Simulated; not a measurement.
# CsHf3Sn: one candidate structure, part 2 of 3

Where does CsHf3Sn go from the start given, cubic perovskite type (Pm-3m, No. 221)?

DFT PBE, scalar-relativistic, plane waves, PAW.

## (3) A loose first relaxation

input.yaml

```yaml
crystal:
  lattice:
    - [4.9746228329, 0.0, 0.0]
    - [0.0, 4.9746228329, 0.0]
    - [0.0, 0.0, 4.9746228329]
  atoms:
    - { symbol: Cs, position: [0.0, 0.0, 0.0] }
    - { symbol: Hf, position: [0.0, 0.5, 0.5] }
    - { symbol: Hf, position: [0.5, 0.0, 0.5] }
    - { symbol: Hf, position: [0.5, 0.5, 0.0] }
    - { symbol: Sn, position: [0.5, 0.5, 0.5] }
basis:
  ecutwfc: 420
kpoints:
  mp_grid: { grid: [4, 4, 4] }
hamiltonian:
  xc: pbe
scf:
  occupations: { method: gaussian, width: 0.1 }
  lower_state_search: "off"
output:
  forces: true
  stress: true
  eigenvalues: true
relax:
  adjacent_minimum: "off"
  f_tol: 0.04
  max_steps: 70
  cell: { stress_tol: 0.4 }
```

Launch:

```console
$ dft run input.yaml --threads 1 --pin off --max-ram 2560MiB --backend cpu --events-out ev --progress --plain --runs-dir out
```

The program printed:

```text
Warning: RAYON_NUM_THREADS=1 ignored (pool sized by the plan → 1); use --threads N
Engine: dft, aarch64-unknown-linux-gnu
Pseudopotentials: kind: paw
Pseudopotential: Cs, paw, valence charge 9, recommended cutoff 420 eV (normal), Cs.paw
Pseudopotential: Hf, paw, valence charge 26, recommended cutoff 420 eV (normal), Hf.paw
Pseudopotential: Sn, paw, valence charge 14, recommended cutoff 420 eV (normal), Sn.paw
Functional definition: PBE
  parameter kappa = 0.804
  parameter beta = 0.06672455060314922
  exchange = pbe_x(kappa = kappa, mu = beta*pi^2/3)
  correlation = pbe_c(beta = beta)
Crystal: 5 atoms, lattice volume = 123.106 Å³
Basis set: ecut = 420 eV, 2469 PW (Γ), exchange–correlation on 72×72×72 points (8 copies of the dense FFT grid, shifted against one another)
Bands: 61, of which v1, the nominal top of the filled ones, is band 51 counted from 1 (50 counted from 0)
Symmetry: 48 space group operations
Space group: Pm-3m (ITA 221), of the structure as read, at distance tolerance 5.0e-5 Å
k-points: 10 of 64
Non-local potential: Cs, projectors of the file, l = 0: 3, l = 1: 2, l = 2: 2, l = 3: 2
Non-local potential: Hf, projectors of the file, l = 0: 3, l = 1: 2, l = 2: 2, l = 3: 3
Non-local potential: Sn, projectors of the file, l = 0: 2, l = 1: 2, l = 2: 2, l = 3: 2
PAW form: soft (Blöchl's): semilocal exchange-correlation on the pseudo side does not see the compensation charge
PAW one-centre angular grid: Cs, 194 points (default); XC on 64 Gauss nodes
PAW one-centre angular grid: Hf, 590 points (default); XC on 64 Gauss nodes
PAW one-centre angular grid: Sn, 590 points (default); XC on 64 Gauss nodes
Initial density: superposition of atomic densities (neutral atoms: chi_scale 0, normalization atom), corrected by the library's trained network
Initial wavefunctions: pseudopotential atomic-orbital guess
Functional: x = pbe(κ = 0.804, μ = 0.2195149727645171), c = pbe(β = 0.06672455060314922)
SCF iter   1: F=—  HF=-58849.385161 eV  |F-HF|=—  |Δ(HF+E_count)|=         —  Δρ=3.68e-3  dr2=3.48e-2  ethr=1.77e-3  ⟨swp⟩=6.3  Hψ=2131  notcnv=0
preconditioner: auto → Resta (q_TF=auto, 2.640 Å⁻¹)  ε∞=4.7  [insulator: Δε(μ)=0.104 eV  Ē_g=17.073 eV  σ=0.100 eV  W_gap=0.53  n_scr=32 (ndim 8)  ℏωp=32.6 eV  f_vac=0.000  D(μ)=6.10/eV (n_scr^D=56)  ε∞_Penn≈4.7]
SCF iter   2: F=—  HF=-58849.377168 eV  |F-HF|=—  |Δ(HF+E_count)|=   7.99e-3  Δρ=2.14e-3  dr2=1.02e-2  ethr=3.45e-5  ⟨swp⟩=2.0  Hψ=1008  notcnv=0
SCF iter   3: F=—  HF=-58849.374397 eV  |F-HF|=—  |Δ(HF+E_count)|=   2.77e-3  Δρ=4.24e-4  dr2=1.93e-4  ethr=1.01e-5  ⟨swp⟩=2.0  Hψ=975  notcnv=0
SCF iter   4: F=—  HF=-58849.374391 eV  |F-HF|=—  |Δ(HF+E_count)|=   6.20e-6  Δρ=1.36e-4  dr2=2.62e-5  ethr=1.91e-7  ⟨swp⟩=2.1  Hψ=1063  notcnv=0
SCF iter   5: F=—  HF=-58849.374404 eV  |F-HF|=—  |Δ(HF+E_count)|=   1.29e-5  Δρ=7.41e-5  dr2=5.85e-6  ethr=2.60e-8  ⟨swp⟩=2.2  Hψ=1099  notcnv=0
SCF iter   6: F=—  HF=-58849.374401 eV  |F-HF|=—  |Δ(HF+E_count)|=   2.36e-6  Δρ=2.19e-5  dr2=5.66e-7  ethr=5.79e-9  ⟨swp⟩=2.0  Hψ=1091  notcnv=0
SCF iter   7: F=-58849.374401 eV  HF=-58849.374401 eV  |F-HF|=2.25e-8  |Δ(HF+E_count)|=   1.61e-7  Δρ=5.84e-6  dr2=3.39e-8  ethr=9.90e-11  ⟨swp⟩=9.5  Hψ=2866  notcnv=0
SCF 1 converged in 7 iterations: F = -58849.374401 eV  dr2 = 3.39e-8
relax step   1: F+E_penalty+E_count = -58849.37440133 eV  Δ(F+E_penalty+E_count) = +0.000e0 eV  max|allowed force component| = 7.841e-29 eV/Å  Δτ_max = 0.0000 Å  P = +26.992 GPa  Ω = 123.106 Å³  (7 SCF iters, dr2 threshold 1.00e-7 eV, accepted)
Crystal: 5 atoms, lattice volume = 142.003 Å³
Basis set: ecut = 420 eV, 2801 PW (Γ), exchange–correlation on 72×72×72 points (8 copies of the dense FFT grid, shifted against one another)
Initial density: handed on by an earlier stage of this run
Initial wavefunctions: those handed on with the density
iter 1 solved again at ethr=1.81e-4 eV; its pass at ethr=3.10e-3 eV (dr2=1.83e-1 eV) is discarded
SCF iter   1: F=—  HF=-58851.561418 eV  |F-HF|=—  |Δ(HF+E_count)|=         —  Δρ=7.58e-3  dr2=1.84e-1  ethr=1.81e-4  ⟨swp⟩=1.6  Hψ=3264  notcnv=0
preconditioner: auto → Kerker (q_TF=auto, 2.578 Å⁻¹)  [metal: Δε(μ)=0.034 eV  Ē_g=13.254 eV  σ=0.100 eV  W_gap=0.19  n_scr=32 (ndim 8)  ℏωp=27.3 eV  f_vac=0.000  D(μ)=11.11/eV (n_scr^D=122)]
SCF iter   2: F=—  HF=-58851.527925 eV  |F-HF|=—  |Δ(HF+E_count)|=   3.35e-2  Δρ=5.03e-3  dr2=9.83e-2  ethr=1.81e-4  ⟨swp⟩=1.1  Hψ=613  notcnv=0
SCF iter   3: F=—  HF=-58851.496000 eV  |F-HF|=—  |Δ(HF+E_count)|=   3.19e-2  Δρ=1.32e-3  dr2=4.58e-3  ethr=9.74e-5  ⟨swp⟩=2.0  Hψ=1075  notcnv=0
SCF iter   4: F=—  HF=-58851.495086 eV  |F-HF|=—  |Δ(HF+E_count)|=   9.13e-4  Δρ=5.26e-4  dr2=1.20e-3  ethr=4.54e-6  ⟨swp⟩=2.0  Hψ=1118  notcnv=0
SCF iter   5: F=—  HF=-58851.494720 eV  |F-HF|=—  |Δ(HF+E_count)|=   3.67e-4  Δρ=2.51e-4  dr2=8.41e-5  ethr=1.19e-6  ⟨swp⟩=2.0  Hψ=998  notcnv=0
SCF iter   6: F=—  HF=-58851.494804 eV  |F-HF|=—  |Δ(HF+E_count)|=   8.43e-5  Δρ=5.89e-5  dr2=5.68e-6  ethr=8.33e-8  ⟨swp⟩=2.0  Hψ=999  notcnv=0
SCF iter   7: F=—  HF=-58851.494794 eV  |F-HF|=—  |Δ(HF+E_count)|=   1.02e-5  Δρ=4.26e-5  dr2=2.43e-6  ethr=5.62e-9  ⟨swp⟩=2.0  Hψ=1120  notcnv=0
SCF iter   8: F=-58851.494794 eV  HF=-58851.494795 eV  |F-HF|=4.63e-7  |Δ(HF+E_count)|=   9.41e-7  Δρ=1.63e-5  dr2=3.91e-7  ethr=4.95e-10  ⟨swp⟩=5.4  Hψ=3169  notcnv=0
SCF 2 converged in 8 iterations: F = -58851.494794 eV  dr2 = 3.91e-7
relax step   2: F+E_penalty+E_count = -58851.49479423 eV  Δ(F+E_penalty+E_count) = -2.120e0 eV  max|allowed force component| = 2.416e-28 eV/Å  Δτ_max = 0.0000 Å  P = +10.821 GPa  Ω = 142.003 Å³  energy of the carried Pulay correction = -5.460e-3 eV  (8 SCF iters, dr2 threshold 5.00e-7 eV, accepted)
Crystal: 5 atoms, lattice volume = 158.200 Å³
Basis set: ecut = 420 eV, 3071 PW (Γ), exchange–correlation on 72×72×72 points (8 copies of the dense FFT grid, shifted against one another)
iter 1 solved again at ethr=5.84e-5 eV; its pass at ethr=3.10e-3 eV (dr2=5.90e-2 eV) is discarded
SCF iter   1: F=—  HF=-58852.175089 eV  |F-HF|=—  |Δ(HF+E_count)|=         —  Δρ=4.49e-3  dr2=5.92e-2  ethr=5.84e-5  ⟨swp⟩=1.1  Hψ=3211  notcnv=0
preconditioner: auto → Kerker (q_TF=auto, 2.532 Å⁻¹)  [metal: Δε(μ)=0.026 eV  Ē_g=13.128 eV  σ=0.100 eV  W_gap=0.14  n_scr=32 (ndim 8)  ℏωp=25.9 eV  f_vac=0.000  D(μ)=14.23/eV (n_scr^D=178)]
SCF iter   2: F=—  HF=-58852.164325 eV  |F-HF|=—  |Δ(HF+E_count)|=   1.08e-2  Δρ=2.88e-3  dr2=2.93e-2  ethr=5.84e-5  ⟨swp⟩=1.1  Hψ=613  notcnv=0
SCF iter   3: F=—  HF=-58852.157332 eV  |F-HF|=—  |Δ(HF+E_count)|=   6.99e-3  Δρ=1.12e-3  dr2=3.34e-3  ethr=2.90e-5  ⟨swp⟩=2.0  Hψ=1122  notcnv=0
SCF iter   4: F=—  HF=-58852.154738 eV  |F-HF|=—  |Δ(HF+E_count)|=   2.59e-3  Δρ=5.82e-4  dr2=1.40e-3  ethr=3.31e-6  ⟨swp⟩=2.0  Hψ=1134  notcnv=0
SCF iter   5: F=—  HF=-58852.154394 eV  |F-HF|=—  |Δ(HF+E_count)|=   3.44e-4  Δρ=2.35e-4  dr2=2.75e-4  ethr=1.39e-6  ⟨swp⟩=2.0  Hψ=1113  notcnv=0
SCF iter   6: F=—  HF=-58852.154276 eV  |F-HF|=—  |Δ(HF+E_count)|=   1.18e-4  Δρ=6.89e-5  dr2=1.00e-5  ethr=2.72e-7  ⟨swp⟩=2.0  Hψ=1000  notcnv=0
SCF iter   7: F=—  HF=-58852.154280 eV  |F-HF|=—  |Δ(HF+E_count)|=   4.11e-6  Δρ=3.06e-5  dr2=1.72e-6  ethr=9.91e-9  ⟨swp⟩=2.0  Hψ=1115  notcnv=0
SCF iter   8: F=-58852.154280 eV  HF=-58852.154280 eV  |F-HF|=2.27e-7  |Δ(HF+E_count)|=   4.56e-7  Δρ=1.69e-5  dr2=2.38e-7  ethr=4.95e-10  ⟨swp⟩=7.1  Hψ=3075  notcnv=0
SCF 3 converged in 8 iterations: F = -58852.154280 eV  dr2 = 2.38e-7
relax step   3: F+E_penalty+E_count = -58852.15427957 eV  Δ(F+E_penalty+E_count) = -6.595e-1 eV  max|allowed force component| = 5.690e-29 eV/Å  Δτ_max = 0.0000 Å  P = +2.917 GPa  Ω = 158.200 Å³  energy of the carried Pulay correction = -9.562e-3 eV  (8 SCF iters, dr2 threshold 5.00e-7 eV, accepted)
Crystal: 5 atoms, lattice volume = 165.146 Å³
Basis set: ecut = 420 eV, 3239 PW (Γ), exchange–correlation on 72×72×72 points (8 copies of the dense FFT grid, shifted against one another)
iter 1 solved again at ethr=6.43e-6 eV; its pass at ethr=3.10e-3 eV (dr2=6.50e-3 eV) is discarded
SCF iter   1: F=—  HF=-58852.227106 eV  |F-HF|=—  |Δ(HF+E_count)|=         —  Δρ=1.61e-3  dr2=6.98e-3  ethr=6.43e-6  ⟨swp⟩=2.0  Hψ=3150  notcnv=0
preconditioner: auto → Kerker (q_TF=auto, 2.514 Å⁻¹)  [metal: Δε(μ)=0.027 eV  Ē_g=13.008 eV  σ=0.100 eV  W_gap=0.15  n_scr=32 (ndim 8)  ℏωp=25.4 eV  f_vac=0.000  D(μ)=14.89/eV (n_scr^D=178)]
SCF iter   2: F=—  HF=-58852.225826 eV  |F-HF|=—  |Δ(HF+E_count)|=   1.28e-3  Δρ=1.04e-3  dr2=3.25e-3  ethr=6.43e-6  ⟨swp⟩=2.2  Hψ=995  notcnv=0
SCF iter   3: F=—  HF=-58852.225064 eV  |F-HF|=—  |Δ(HF+E_count)|=   7.62e-4  Δρ=3.17e-4  dr2=4.81e-4  ethr=3.22e-6  ⟨swp⟩=2.1  Hψ=1041  notcnv=0
SCF iter   4: F=—  HF=-58852.224723 eV  |F-HF|=—  |Δ(HF+E_count)|=   3.41e-4  Δρ=1.74e-4  dr2=1.31e-4  ethr=4.76e-7  ⟨swp⟩=2.1  Hψ=995  notcnv=0
SCF iter   5: F=—  HF=-58852.224690 eV  |F-HF|=—  |Δ(HF+E_count)|=   3.32e-5  Δρ=7.61e-5  dr2=2.26e-5  ethr=1.30e-7  ⟨swp⟩=2.0  Hψ=973  notcnv=0
SCF iter   6: F=—  HF=-58852.224684 eV  |F-HF|=—  |Δ(HF+E_count)|=   5.57e-6  Δρ=3.25e-5  dr2=2.03e-6  ethr=2.23e-8  ⟨swp⟩=2.0  Hψ=994  notcnv=0
SCF iter   7: F=-58852.224684 eV  HF=-58852.224684 eV  |F-HF|=9.46e-8  |Δ(HF+E_count)|=   1.43e-7  Δρ=1.01e-5  dr2=1.72e-7  ethr=4.95e-10  ⟨swp⟩=7.4  Hψ=2761  notcnv=0
SCF 4 converged in 7 iterations: F = -58852.224684 eV  dr2 = 1.72e-7
relax step   4: F+E_penalty+E_count = -58852.22468415 eV  Δ(F+E_penalty+E_count) = -7.040e-2 eV  max|allowed force component| = 5.088e-29 eV/Å  Δτ_max = 0.0000 Å  P = +0.480 GPa  Ω = 165.146 Å³  energy of the carried Pulay correction = -1.118e-2 eV  (7 SCF iters, dr2 threshold 5.00e-7 eV, accepted)
Crystal: 5 atoms, lattice volume = 166.717 Å³
iter 1 solved again at ethr=4.79e-7 eV; its pass at ethr=3.10e-3 eV (dr2=4.84e-4 eV) is discarded
SCF iter   1: F=—  HF=-58852.226820 eV  |F-HF|=—  |Δ(HF+E_count)|=         —  Δρ=3.46e-4  dr2=3.07e-4  ethr=4.79e-7  ⟨swp⟩=3.2  Hψ=2993  notcnv=0
preconditioner: auto → Kerker (q_TF=auto, 2.510 Å⁻¹)  [metal: Δε(μ)=0.028 eV  Ē_g=12.991 eV  σ=0.100 eV  W_gap=0.16  n_scr=32 (ndim 8)  ℏωp=25.2 eV  f_vac=0.000  D(μ)=14.99/eV (n_scr^D=178)]
SCF iter   2: F=—  HF=-58852.226639 eV  |F-HF|=—  |Δ(HF+E_count)|=   1.81e-4  Δρ=2.21e-4  dr2=1.38e-4  ethr=3.04e-7  ⟨swp⟩=2.5  Hψ=1101  notcnv=0
SCF iter   3: F=—  HF=-58852.226610 eV  |F-HF|=—  |Δ(HF+E_count)|=   2.91e-5  Δρ=8.01e-5  dr2=2.77e-5  ethr=1.37e-7  ⟨swp⟩=2.8  Hψ=1223  notcnv=0
SCF iter   4: F=—  HF=-58852.226598 eV  |F-HF|=—  |Δ(HF+E_count)|=   1.21e-5  Δρ=3.44e-5  dr2=5.47e-6  ethr=2.74e-8  ⟨swp⟩=2.2  Hψ=1023  notcnv=0
SCF iter   5: F=—  HF=-58852.226597 eV  |F-HF|=—  |Δ(HF+E_count)|=   1.30e-6  Δρ=1.58e-5  dr2=9.69e-7  ethr=5.41e-9  ⟨swp⟩=2.2  Hψ=948  notcnv=0
SCF iter   6: F=-58852.226596 eV  HF=-58852.226596 eV  |F-HF|=4.03e-8  |Δ(HF+E_count)|=   2.33e-7  Δρ=6.99e-6  dr2=1.04e-7  ethr=4.95e-10  ⟨swp⟩=5.8  Hψ=2499  notcnv=0
SCF 5 converged in 6 iterations: F = -58852.226596 eV  dr2 = 1.04e-7
relax step   5: F+E_penalty+E_count = -58852.22659633 eV  Δ(F+E_penalty+E_count) = -1.912e-3 eV  max|allowed force component| = 2.169e-29 eV/Å  Δτ_max = 0.0000 Å  P = -0.014 GPa  Ω = 166.717 Å³  energy of the carried Pulay correction = -1.154e-2 eV  (6 SCF iters, dr2 threshold 5.00e-7 eV, accepted)
Basis set: ecut = 420 eV, 3239 PW (Γ), exchange–correlation on 80×80×80 points (8 copies of the dense FFT grid, shifted against one another)
Initial wavefunctions: pseudopotential atomic-orbital guess (no wavefunctions were taken with the density)
iter 1 solved again at ethr=8.15e-8 eV; its pass at ethr=3.10e-3 eV (dr2=8.23e-5 eV) is discarded
SCF iter   1: F=—  HF=-58852.249164 eV  |F-HF|=—  |Δ(HF+E_count)|=         —  Δρ=3.47e-4  dr2=3.23e-5  ethr=8.15e-8  ⟨swp⟩=3.5  Hψ=3898  notcnv=0
preconditioner: auto → Kerker (q_TF=auto, 2.510 Å⁻¹)  [metal: Δε(μ)=0.028 eV  Ē_g=12.989 eV  σ=0.100 eV  W_gap=0.16  n_scr=32 (ndim 8)  ℏωp=25.2 eV  f_vac=0.000  D(μ)=14.98/eV (n_scr^D=178)]
SCF iter   2: F=—  HF=-58852.248667 eV  |F-HF|=—  |Δ(HF+E_count)|=   4.97e-4  Δρ=4.11e-4  dr2=1.69e-4  ethr=3.20e-8  ⟨swp⟩=3.1  Hψ=1508  notcnv=0
SCF iter   3: F=—  HF=-58852.248597 eV  |F-HF|=—  |Δ(HF+E_count)|=   7.00e-5  Δρ=1.93e-4  dr2=3.24e-5  ethr=3.20e-8  ⟨swp⟩=2.2  Hψ=1140  notcnv=0
SCF iter   4: F=—  HF=-58852.248602 eV  |F-HF|=—  |Δ(HF+E_count)|=   4.76e-6  Δρ=4.07e-5  dr2=1.91e-6  ethr=3.20e-8  ⟨swp⟩=2.6  Hψ=1044  notcnv=0
SCF iter   5: F=—  HF=-58852.248602 eV  |F-HF|=—  |Δ(HF+E_count)|=   5.74e-8  Δρ=6.55e-6  dr2=4.19e-8  ethr=1.89e-9  ⟨swp⟩=2.0  Hψ=1122  notcnv=0
SCF iter   6: F=—  HF=-58852.248602 eV  |F-HF|=—  |Δ(HF+E_count)|=   1.22e-9  Δρ=1.42e-6  dr2=3.66e-9  ethr=4.15e-11  ⟨swp⟩=2.0  Hψ=1124  notcnv=0
SCF iter   7: F=-58852.248602 eV  HF=-58852.248602 eV  |F-HF|=1.53e-10  |Δ(HF+E_count)|=  3.71e-10  Δρ=3.85e-7  dr2=4.18e-10  ethr=3.17e-12  ⟨swp⟩=4.6  Hψ=2210  notcnv=0
SCF 6 converged in 7 iterations: F = -58852.248602 eV  dr2 = 4.18e-10
relax step   6: F+E_penalty+E_count = -58852.24860228 eV  Δ(F+E_penalty+E_count) = -2.201e-2 eV  max|allowed force component| = 1.325e-29 eV/Å  Δτ_max = 0.0000 Å  P = +0.230 GPa  Ω = 166.717 Å³  stress off target by 2.30e-1 GPa  SCF on the basis re-selected at this cell (its energy is not comparable with the rows above)  (7 SCF iters)
basis re-selected at this cell: Δ(F+E_penalty+E_count) = -2.201e-2 eV, ΔP = +0.244 GPa vs the last step (what re-selecting the basis moved, of the pressure what is left beyond the Pulay correction that the steps carried, after the strain that the cell walked since its last selection, with what the two solves' SCF thresholds leave and, on support functions, any second-order correction that the steps lacked; it is no measure of the basis error at this ecutwfc). The dense FFT grid was sized anew with the basis: this SCF ran on 40×40×40 points, the steps before it on 36×36×36, so part of this shift can come from that change (see relax.cell in the input reference). This SCF's stress stands 2.30e-1 GPa from its target on what of the cell is left free (relax.cell.stress_tol is 4.00e-1 GPa) and its largest allowed force component is 1.33e-29 eV/Å (relax.f_tol is 4.00e-2 eV/Å): within both
SCF converged after 7 iterations
Free energy (F): -58852.248602 eV
Harris-Foulkes:  -58852.248602 eV  (|F-HF|=1.53e-10)
Internal energy: -58852.173717 eV  (E = F + TS)
E sigma→0 (E₀):  -58852.211159 eV
Entropy (-TS):   -0.074886 eV (-14.977 meV/atom)
Fermi energy:    11.226384 eV
--- Per-component energies (eV) ---
  E_band       = -700.846727
  E_kinetic    = 1591.890848
  E_local      = -22596.079916  (includes V_loc(G=0)·N_el)
  E_nonlocal   = -3737.230545
  E_hartree    = 10575.541838
  E_xc         = -1449.486314
  E_vxc        = -1011.504115  (∫ρ·V_xc dr)
  E_paw        = -29982.326289  (= ΣΔE_a)
  E_vpaw       = 3900.993241  (= ΣTr[D̂ρ^β])
  E_aug_tail   = -0.000005  (compensation charges beyond the density's cutoff)
  E_ewald      = -13254.483334
  E_smearing   = -0.074886  (= −TS)
  E_closure    = 0.000000  (closes the sum)
  Σ components = -58852.248602   (vs F -58852.248602, Δ=0.00e0)
--- Forces (eV/Å), atoms counted from 1 ---
  atom   1  Cs     0.00000000     0.00000000     0.00000000
  atom   2  Hf    -0.00000000     0.00000000    -0.00000000
  atom   3  Hf    -0.00000000    -0.00000000    -0.00000000
  atom   4  Hf     0.00000000     0.00000000     0.00000000
  atom   5  Sn     0.00000000     0.00000000     0.00000000
  max |Σ_I F_I| component: 4.94e-29 eV/Å
--- Stress (GPa, compression-positive) ---
        0.230390       0.000000       0.000000
        0.000000       0.230390      -0.000000
        0.000000      -0.000000       0.230390
  P = ⅓ Tr σ = 0.2304 GPa (2.304 kbar)
--- Band table (eV; the first three rows and the last of 10) ---
  k-point 0: bands = ["-51.7712", "-51.7683", "-51.7683", "-20.4453", "-20.4453", "-20.4453", "-20.4316", "-20.4316", "-20.4316", "-20.2650", "-20.2650", "-20.2650", "-10.3238", "-9.7607", "-9.7607", "-9.6119", "-9.6119", "-9.6119", "-1.8401", "-1.8401", "-1.8401", "-1.8372", "-1.8372", "-1.8372", "-1.7450", "-1.7371", "-1.7371", "-1.7278", "-1.7278", "-1.7278", "-1.6847", "-1.6847", "-1.6847", "-1.6793", "-1.6793", "-1.6793", "-1.6709", "-1.6709", "-1.6709", "2.2319", "2.6936", "2.6936", "2.6936", "8.5184", "9.6679", "9.6679", "10.1300", "10.1300", "10.1300", "10.2853", "10.2853", "10.2853", "12.4244", "12.4244", "12.4244", "13.0195", "13.0195", "14.0705", "14.2863", "14.2863", "14.2863"]
  k-point 1: bands = ["-51.7708", "-51.7687", "-51.7683", "-20.4429", "-20.4428", "-20.4428", "-20.4330", "-20.4330", "-20.4318", "-20.2762", "-20.2663", "-20.2663", "-10.3213", "-9.7607", "-9.7334", "-9.6119", "-9.6100", "-9.6100", "-1.8399", "-1.8396", "-1.8396", "-1.8376", "-1.8376", "-1.8372", "-1.7440", "-1.7381", "-1.7371", "-1.7278", "-1.7278", "-1.7277", "-1.6844", "-1.6834", "-1.6834", "-1.6795", "-1.6794", "-1.6794", "-1.6710", "-1.6710", "-1.6707", "2.2718", "2.6887", "2.6887", "2.8263", "8.0485", "9.3496", "9.5631", "9.5631", "10.0553", "10.3851", "10.4241", "10.9116", "10.9116", "12.1419", "12.6115", "12.6115", "12.6144", "13.0541", "13.1287", "14.1368", "14.1368", "14.2340"]
  k-point 2: bands = ["-51.7703", "-51.7692", "-51.7683", "-20.4403", "-20.4385", "-20.4385", "-20.4362", "-20.4362", "-20.4320", "-20.2877", "-20.2677", "-20.2677", "-10.3187", "-9.7607", "-9.7062", "-9.6119", "-9.6080", "-9.6080", "-1.8397", "-1.8386", "-1.8386", "-1.8384", "-1.8384", "-1.8373", "-1.7424", "-1.7397", "-1.7371", "-1.7277", "-1.7277", "-1.7276", "-1.6842", "-1.6821", "-1.6821", "-1.6797", "-1.6796", "-1.6796", "-1.6712", "-1.6712", "-1.6704", "2.2409", "2.6839", "2.6839", "3.1077", "7.1340", "9.3136", "9.3136", "10.0803", "10.4208", "10.6134", "10.8252", "11.2182", "11.2182", "11.8200", "11.8415", "11.8926", "12.8885", "12.8885", "13.0919", "13.9172", "13.9172", "14.2309"]
  k-point 9: bands = ["-51.7692", "-51.7692", "-51.7692", "-20.4611", "-20.4611", "-20.4611", "-20.4118", "-20.4118", "-20.4118", "-20.3406", "-20.2610", "-20.2610", "-10.3149", "-9.6774", "-9.6774", "-9.6040", "-9.6040", "-9.6040", "-1.8400", "-1.8400", "-1.8400", "-1.8370", "-1.8370", "-1.8370", "-1.7397", "-1.7397", "-1.7397", "-1.7310", "-1.7310", "-1.7204", "-1.6887", "-1.6837", "-1.6837", "-1.6837", "-1.6756", "-1.6756", "-1.6756", "-1.6598", "-1.6598", "2.6011", "2.6011", "2.6011", "4.1605", "6.9071", "6.9071", "6.9071", "10.6764", "11.1621", "11.1621", "11.1621", "11.6958", "11.6958", "11.6958", "12.3393", "12.3393", "12.3393", "12.8499", "12.8499", "13.9986", "13.9986", "13.9986"]
--- Relaxed structure (5 steps of the walk, 5 accepted, 1 SCFs on fresh bases) ---
  F+E_penalty+E_count = -58852.24860228 eV   max|allowed force component| = 1.325e-29 eV/Å   (the final SCF, on the basis selected at the relaxed cell)
  cell:  # Å, volume = 166.7174 Å³
    - [5.50377004363407, -6.546155633891198e-33, 6.419766481290799e-35]
    - [-1.5848798500686621e-34, 5.50377004363407, 2.5679065925163143e-34]
    - [-1.9901276092001435e-33, 7.703719777548943e-34, 5.50377004363407]
  atoms:
    - { symbol: Cs, position: [-4.6135487938572225e-35, 2.7019909896763054e-36, 7.92449596151233e-36] }
    - { symbol: Hf, position: [6.2912029005367e-36, 0.5, 0.5] }
    - { symbol: Hf, position: [0.5, -1.3308313826106915e-36, 0.5] }
    - { symbol: Hf, position: [0.5, 0.5, -4.173971155243046e-36] }
    - { symbol: Sn, position: [0.5, 0.5, 0.5] }
```

Wall time 44 s (1 thread of Arm Neoverse V1, shared host); peak memory 0.44 GiB.

Relaxation path:

```
step  E - E(step 1) (eV/cell)  largest force component (eV/Å)  pressure (GPa)  volume (Å³)
   1                   0.0000                          0.0000           26.99       123.11
   2                  -2.1204                          0.0000           10.82       142.00
   3                  -2.7799                          0.0000            2.92       158.20
   4                  -2.8503                          0.0000            0.48       165.15
   5                  -2.8522                          0.0000           -0.01       166.72
   6                  -2.8742                          0.0000            0.23       166.72
```

Step 1 is the start. Step 6 repeats the geometry before it on a plane-wave basis chosen anew for that cell, so its energy need not be comparable with the rows above.

|  | before | after | change |
| --- | --- | --- | --- |
| a (Å) | 4.975 | 5.504 | +10.6 % |
| b (Å) | 4.975 | 5.504 | +10.6 % |
| c (Å) | 4.975 | 5.504 | +10.6 % |
| volume (Å³/atom) | 24.62 | 33.34 | +35.4 % |
| shortest distance (Å) | 2.487 | 2.752 | +10.6 % |
| space group (0.01 Å) | Pm-3m | Pm-3m | same |

The run keeps the 48 symmetry operations of the start, so it could not have lowered the symmetry.

[end of part 2 of 3]
